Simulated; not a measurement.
**GaP− (quartet): inputs that go wrong**

3 inputs are run for GaP− (quartet) as typed; the log has to tell whether the result can be used and what must change.

Program: an electronic-structure code, Gaussian basis. Level of theory: the settings change from run to run. These are calculated values, not measurements.

22 further runs of the same task are left out: 2 for a known fault of the program, 8 that didn't finish, 12 set aside as unsound or not needed.

### Step 1. What is computed

The geometry is a PBE0/def2-TZVPD stationary point (not a proven minimum) of the parent state, kept for this charge and spin. No spin-orbit coupling is included. 

2 atoms, charge -1, spin multiplicity 4.

Atoms are counted from 1 here; the program's logs count them from 0.

Bond lengths: P1–Ga2 2.129 Å.

### Step 2. Input 1

The input, in.yaml:

```yaml
crystal:
  periodic: [false, false, false]
  atoms:
    - {symbol: P, position_ang: [0.000000, 0.000000, 0.000000]}
    - {symbol: Ga, position_ang: [0.000000, 0.000000, 2.129300]}
basis:
  gaussian: {orbitals: def2-SVP}
total_charge: -1
magnetization: {spin_polarized: false, initial_magnetization: 4}
correlation: {method: sc_nevpt2, electrons: valence, active_space: {window: {electrons: 5, orbitals: 4}}}
```

Launch:

```console
dft run in.yaml --threads 1 --pin off --events-out ev --progress --plain --max-ram 2393MiB
```

Log:

```text
Error: a molecule whose nuclei and cores have a total charge of 46 cannot have a net charge of -1 together with 4 unpaired electrons
```

It took 0.03 s on 1 thread of Arm Neoverse V2, shared host.

What is wrong: The run was refused. The number of unpaired electrons doesn't fit the electron count. Fix: make charge and initial_magnetization agree.

### Step 3. Input 2

The input, in.yaml:

```yaml
crystal:
  periodic: [false, false, false]
  atoms:
    - {symbol: P, position_ang: [0.000000, 0.000000, 0.000000]}
    - {symbol: Ga, position_ang: [0.000000, 0.000000, 2.129300]}
basis:
  gaussian: {orbitals: cc-pVDZ, point_charges: [{charge: 1.00, position_ang: [3.708, -0.136, 0.183]}]}
total_charge: -1
magnetization: {spin_polarized: false, initial_magnetization: 3}
correlation: {method: fic_mrcisd_q, electrons: outside_noble_gas, active_space: {window: {electrons: 5, orbitals: 5}, places: [1, 2]}}
accuracy: high
```

Same command.

Log:

```text
Error: invalid value for `correlation.active_space`: name one of window, places and ras
```

Wall time 0.03 s (1 thread of Arm Neoverse V2, shared host).

Diagnosis: The run was refused. The active space is defined twice. Fix: keep one definition.

### Step 4. Input 3

The input, in.yaml:

```yaml
crystal:
  periodic: [false, false, false]
  atoms:
    - {symbol: P, position_ang: [0.000000, 0.000000, 0.000000]}
    - {symbol: Ga, position_ang: [0.000000, 0.000000, 2.129300]}
basis:
  gaussian: {orbitals: STO-3G}
total_charge: -1
magnetization: {spin_polarized: false, initial_magnetization: 3}
correlation: {method: sc_nevpt2, electrons: valence, active_space: {window: {electrons: 5, orbitals: 5}, places: [1, 2]}}
```

Same command.

Log:

```text
Error: invalid value for `correlation.active_space`: name one of window, places and ras
```

It took 0.03 s on 1 thread of Arm Neoverse V2, shared host.

What is wrong: The run was refused. The active space is defined twice. Cure: keep one definition.

### Step 5. How the runs ended

```csv
input,level,ended,cause,time
1,"NEVPT2(5,4)/def2-SVP",refused,the number of unpaired electrons doesn't fit the electron count,0.03 s
2,"MRCISD+Q(5,5)/cc-pVDZ",refused,the active space is defined twice,0.03 s
3,"NEVPT2(5,5)/STO-3G",refused,the active space is defined twice,0.03 s
```

3 refused.
